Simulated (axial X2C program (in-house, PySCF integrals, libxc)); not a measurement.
# TeO⁺: bond curves with and without spin–orbit coupling, part 2 of 2

Computed with an in-house X2C program for linear molecules on PySCF integrals; all-electron X2C, Te dyall-cv3z, O dyall-av3z. The steps go on from the part before.

### Step 9. PBE0, 2c

State followed: Ω = 1/2 (excess of +ω over −ω: ω = 1/2). The scan is laid around 1.763 Å, a first estimate of the minimum, and this SCF restarts from the orbitals of the search.

The SCF at the reference distance of 1.763 Å:

```text
two-component X2C + atomic mean field  PBE0
basis functions 178  fitting functions 913  grid points 5077
iter        total energy     max residual
   1      -6865.464419748     7.57e-06
   2      -6865.464419746     1.77e-05
   3      -6865.464419750     2.99e-06
   4      -6865.464419750     1.60e-06
converged
one-electron -9645.96649820  Coulomb 2845.09526632  exact exchange -45.64011432  xc functional -139.76958692  nuclear repulsion 124.86541108  atomic mean-field constant -4.04889771
```

Along the bond, energies from the lowest point:

| R (Å) | E (eV) | μ (D) | HOMO (eV) | LUMO (eV) | iterations |
| --- | --- | --- | --- | --- | --- |
| 1.534 | 1.8347 | -2.27 | -13.99 | -11.38 | 13 |
| 1.604 | 0.7466 | -2.42 | -14.18 | -11.56 | 13 |
| 1.657 | 0.2886 | -2.51 | -14.31 | -11.69 | 14 |
| 1.710 | 0.0582 | -2.58 | -14.45 | -11.82 | 15 |
| 1.763 | 0.0000 | -2.63 | -14.57 | -11.94 | 4 |
| 1.825 | 0.0904 | -2.64 | -14.69 | -12.07 | 16 |
| 1.886 | 0.2951 | -2.56 | -14.79 | -12.15 | 16 |
| 1.966 | 0.6491 | -2.36 | -14.84 | -12.17 | 18 |
| 2.063 | 1.1358 | -2.06 | -14.83 | -12.12 | 19 |
| 2.204 | 1.8386 | -1.65 | -14.74 | -11.99 | 21 |

Dipoles are positive if O is the positive end and refer to the centre of mass.

Outer spinors at the reference distance:

```csv
ω,occupied,ε (eV),atomic character,λ mixture
-1/2,yes,-35.25,"71% O s, 9% Te s, 8% Te p",100% σ
1/2,yes,-34.48,"70% O s, 10% Te s, 8% Te p",100% σ
-1/2,yes,-24.90,"58% Te s, 20% O p, 11% O s",100% σ
1/2,yes,-24.12,"57% Te s, 21% O p, 12% O s",100% σ
1/2,yes,-18.67,"69% O p, 26% Te p","94% π, 6% σ"
-1/2,yes,-18.33,"59% O p, 27% Te p, 7% Te s","99% σ, 1% π"
1/2,yes,-17.92,"60% O p, 26% Te p, 8% Te s","94% σ, 6% π"
-3/2,yes,-17.83,"73% O p, 22% Te p, 2% Te d",100% π
-1/2,yes,-17.13,"62% O p, 32% Te p, 2% O d","99% π, 1% σ"
3/2,yes,-17.07,"70% O p, 24% Te p, 2% Te d",100% π
1/2,yes,-14.57,"64% Te p, 24% O p, 5% Te d","99% π, 1% σ"
-3/2,no,-11.94,"66% Te p, 21% O p, 6% Te d",100% π
-1/2,no,-11.45,"55% Te p, 32% O p, 7% Te d","99% π, 1% σ"
3/2,no,-11.10,"63% Te p, 24% O p, 6% Te d",100% π
-1/2,no,-7.81,"47% Te p, 24% Te d, 15% O p",100% σ
```

PBE0 fields in the half plane through the axis: z from -2.4 to 3.9 Å across, distance from the axis 0.15 to 2.25 Å upwards; Te lies at z = 0 and O at z = 1.763 Å; the ELF is damped to zero where the density is low.

log10 density (e/bohr³). Ten even steps from '0' (-5.73 ) to '9' (1.83 ):
```
0112233333332222211100
1123333444333333222110
1233344444444433332210
2233445555544444433211
2334455565555555443321
2344556666666666544321
2344566787666776654322
2345567898766787654332
```

ELF. Ten even steps from '0' (0.00 ) to '9' (0.89 ):
```
0000011221000000000000
0000235554210000000000
0002467876421110000000
0014688887532232210000
0025888655544566531000
0137874332246899852000
0147853787248999974100
0147745686538348984100
```

Re = 1.758 Å, ωe = 946 cm⁻¹, ωexe = 6.6 cm⁻¹, Be = 0.3831 cm⁻¹, De = 3.29 eV, μ = -2.63 D.

### Step 10. HF, 2c

Output at 1.763 Å:

```text
two-component X2C + atomic mean field  HF
basis functions 178  fitting functions 913  grid points 5077
iter        total energy     max residual
   1      -6862.615175799     2.67e-01
   2      -6862.642862662     1.20e-02
   3      -6862.643936378     1.33e-02
   4      -6862.645634752     5.69e-03
   5      -6862.646572546     4.65e-03
   6      -6862.647215244     4.92e-03
   7      -6862.646991375     4.86e-03
   8      -6862.643011370     3.45e-03
   9      -6862.642643890     2.97e-03
  10      -6862.642835145     2.32e-03
  11      -6862.643144980     1.95e-03
  12      -6862.643621626     1.99e-03
  13      -6862.643823263     1.40e-03
  14      -6862.643904351     4.47e-04
  15      -6862.643921461     2.50e-04
  16      -6862.643927568     1.27e-04
  17      -6862.643928664     1.03e-04
  18      -6862.643929074     4.58e-05
  19      -6862.643929359     3.99e-05
  20      -6862.643929447     2.70e-05
  21      -6862.643929449     5.36e-06
  22      -6862.643929452     2.27e-06
  23      -6862.615175799     3.98e-01
  24      -6862.642859222     1.52e-02
  25      -6862.643969808     4.62e-02
  26      -6862.646042294     1.31e-02
  27      -6862.647647870     1.42e-02
  28      -6862.650329939     9.04e-02
  29      -6862.653529744     3.93e-02
  30      -6862.656144234     3.16e-02
  31      -6862.657785565     1.49e-02
  32      -6862.659808875     3.50e-03
  33      -6862.660087769     3.79e-03
  34      -6862.660301862     2.55e-03
  35      -6862.660391251     1.86e-03
  36      -6862.660460821     9.69e-04
  37      -6862.660471834     7.62e-04
  38      -6862.660478029     2.62e-04
  39      -6862.660479416     1.80e-04
  40      -6862.660479925     1.24e-04
  41      -6862.660480123     5.81e-05
  42      -6862.660480194     2.71e-05
  43      -6862.660480219     2.67e-05
  44      -6862.660480233     2.74e-05
  45      -6862.660480241     1.28e-05
  46      -6862.660480242     3.29e-06
  47      -6862.660480242     1.03e-06
converged
one-electron -9644.96376506  Coulomb 2844.19815511  exact exchange -182.71138367  xc functional 0.00000000  nuclear repulsion 124.86541108  atomic mean-field constant -4.04889771
```

No constants are quoted: the dipole of the solution doesn't run smoothly along the scan, a sign that its character may change, so the fit is set aside.

### Step 11. BLYP, 2c

The SCF at the reference distance of 1.763 Å:

```text
two-component X2C + atomic mean field  BLYP
basis functions 178  fitting functions 913  grid points 5077
iter        total energy     max residual
   1      -6866.137364481     1.06e-01
   2      -6866.142885098     1.07e-02
   3      -6866.104711307     5.43e-02
   4      -6866.143284702     9.35e-03
   5      -6866.144239351     1.81e-03
   6      -6866.144270485     2.86e-04
   7      -6866.144271397     1.40e-04
   8      -6866.144271646     4.24e-05
   9      -6866.144271678     6.38e-06
  10      -6866.144271681     2.45e-06
  11      -6866.144271682     5.89e-07
converged
one-electron -9646.00225844  Coulomb 2845.12186033  exact exchange 0.00000000  xc functional -186.08038695  nuclear repulsion 124.86541108  atomic mean-field constant -4.04889771
```

Re = 1.804 Å, ωe = 845 cm⁻¹, ωexe = 3.98 cm⁻¹, Be = 0.3637 cm⁻¹, De = 4.24 eV, μ = -2.41 D.

### Step 12. Correlated methods, 2c

Correlated methods: 11 electrons correlated (frozen shells, counted by type: Te 4 s, 3 p, 2 d; O 1 s), 251 virtual spinors in MP2, 90 natural virtuals in coupled cluster.

Output of the correlated part at 1.763 Å:

```text
correlated 11  virtual 251  natural virtual 90  E(MP2) -0.324732870  MP2 remainder -0.012173322
iter   CCSD correlation   residual
   1     -0.316371985   1.79e-01
   2     -0.330081406   1.05e-01
   3     -0.340532588   6.75e-02
   4     -0.344083465   4.37e-02
   5     -0.347558126   2.89e-02
   6     -0.349570657   1.81e-02
   7     -0.350591822   7.98e-03
   8     -0.350798072   2.65e-03
   9     -0.350789037   1.07e-03
  10     -0.350831794   5.98e-04
  11     -0.350813629   3.86e-04
  12     -0.350827607   2.44e-04
  13     -0.350822124   1.20e-04
  14     -0.350819172   5.32e-05
  15     -0.350818155   2.76e-05
  16     -0.350817096   1.62e-05
  17     -0.350816685   9.47e-06
  18     -0.350816551   5.28e-06
  19     -0.350816528   2.48e-06
  20     -0.350816639   1.46e-06
  21     -0.350816654   8.61e-07
(T) -0.019151006  T1 0.1297  D1 0.3593  max T2 0.144
```

MP2: No constants are quoted: the dipole of the HF reference doesn't run smoothly along the scan, a sign that its character may change, so the fit is set aside.

CCSD: No constants are quoted: the dipole of the HF reference doesn't run smoothly along the scan, a sign that its character may change, so the fit is set aside.

CCSD(T): No constants are quoted: the dipole of the HF reference doesn't run smoothly along the scan, a sign that its character may change, so the fit is set aside.

### Step 13. A higher determinant, 2c

State: Ω = 3/2 (excess of +ω over −ω: ω = 3/2).

Output at the reference distance:

```text
two-component X2C + atomic mean field  PBE0
basis functions 178  fitting functions 913  grid points 5077
iter        total energy     max residual
   1      -6865.448933414     8.58e-06
   2      -6865.448933408     2.78e-05
   3      -6865.448933418     2.60e-06
   4      -6865.448933419     2.61e-06
converged
one-electron -9645.73767026  Coulomb 2844.87759461  exact exchange -45.63946550  xc functional -139.76590564  nuclear repulsion 124.86541108  atomic mean-field constant -4.04889771
```

| R (Å) | E above the lowest PBE0 point (eV) |
| --- | --- |
| 1.534 | 2.244 |
| 1.604 | 1.162 |
| 1.657 | 0.708 |
| 1.710 | 0.480 |
| 1.763 | 0.421 |
| 1.825 | 0.504 |
| 1.886 | 0.674 |
| 1.966 | 0.948 |
| 2.063 | 1.324 |

Re = 1.758 Å, ωe = 918 cm⁻¹, Be = 0.3829 cm⁻¹, μ = -2.50 D. Te = 0.42 eV. As a difference of two determinants it need not be a gap between pure terms.

### Step 14. The 2c curves together

Energy (eV) of the followed determinant, 2c, from each level's lowest point:

| R (Å) | PBE0 | HF (dipole not smooth) | MP2 (HF's dipole not smooth) | CCSD (HF's dipole not smooth) | CCSD(T) (HF's dipole not smooth) | BLYP |
| --- | --- | --- | --- | --- | --- | --- |
| 1.534 | 1.835 | 1.814 | 1.177 | n/a | n/a | 2.327 |
| 1.604 | 0.747 | 0.852 | 0.097 | 0.804 | 0.827 | 1.095 |
| 1.657 | 0.289 | 0.447 | 0.000 | 0.325 | 0.341 | 0.528 |
| 1.710 | 0.058 | 0.187 | 0.118 | 0.078 | 0.089 | 0.190 |
| 1.763 | 0.000 | 0.044 | 0.208 | 0.000 | 0.000 | 0.027 |
| 1.825 | 0.090 | 0.000 | 0.321 | 0.063 | 0.050 | 0.000 |
| 1.886 | 0.295 | 0.061 | 0.471 | 0.236 | 0.217 | 0.101 |
| 1.966 | 0.649 | 0.247 | 0.738 | 0.552 | 0.538 | 0.357 |
| 2.063 | 1.136 | 0.550 | 1.298 | n/a | n/a | 0.779 |
| 2.204 | 1.839 | 0.846 | 2.407 | n/a | n/a | 1.462 |

The whole job took 2.6 min on 1 thread of Arm Neoverse V2, shared host; peak memory 0.7 GiB.

### Step 15. Constants

This closing draws on all 2 parts.

Lowest determinant that the search found at its distance, spin-free: M_S = 1/2, Λ = 1 (beyond closed shells: π+α).

Lowest determinant that the search found at its distance, 2c: Ω = 1/2 (excess of +ω over −ω: ω = 1/2).

| Hamiltonian | level | Re (Å) | ωe (cm⁻¹) | De (eV) | μ (D) |
| --- | --- | --- | --- | --- | --- |
| spin-free | BLYP | 1.801 | 856 | 4.18 | -2.36 |
| 2c | PBE0 | 1.758 | 946 | 3.29 | -2.63 |
| 2c | BLYP | 1.804 | 845 | 4.24 | -2.41 |

Dipoles are positive if O is the positive end and refer to the centre of mass. No constants: spin-free PBE0 (the points don't follow one smooth fit); spin-free HF (the dipole of the solution doesn't run smoothly along the scan, a sign that its character may change, so the fit is set aside); spin-free MP2 (the dipole of the HF reference doesn't run smoothly along the scan, a sign that its character may change, so the fit is set aside); spin-free CCSD (the dipole of the HF reference doesn't run smoothly along the scan, a sign that its character may change, so the fit is set aside); spin-free CCSD(T) (the dipole of the HF reference doesn't run smoothly along the scan, a sign that its character may change, so the fit is set aside); 2c HF (the dipole of the solution doesn't run smoothly along the scan, a sign that its character may change, so the fit is set aside); 2c MP2 (the dipole of the HF reference doesn't run smoothly along the scan, a sign that its character may change, so the fit is set aside); 2c CCSD (the dipole of the HF reference doesn't run smoothly along the scan, a sign that its character may change, so the fit is set aside); 2c CCSD(T) (the dipole of the HF reference doesn't run smoothly along the scan, a sign that its character may change, so the fit is set aside).

Time per point (s) on 1 thread of Arm Neoverse V2, shared host (2c runs); the times are rough: PBE0 0.79, BLYP 0.39.

What this shows: At BLYP, going from spin-free to two-component changes Re by +4 mÅ, ωe by -1.2 %, which is small (part of it comes from the scalar share of the two-electron terms). De moves by +0.06 eV; both De rest on single-determinant atoms, which can miss part of an open shell's spin–orbit lowering.

De refers to Te+ + O, each in the lowest determinant found, which need not be this curve's own limit. Each curve is one determinant whose occupation by symmetry is held fixed; it was picked as the lowest of a PBE0 search that is not exhaustive. De is counted from the lowest determinant-based energies of the atoms at the same level, without counterpoise correction. Density functionals use the spin component along the axis (collinear). The spin-free determinant is spin-contaminated at some levels.
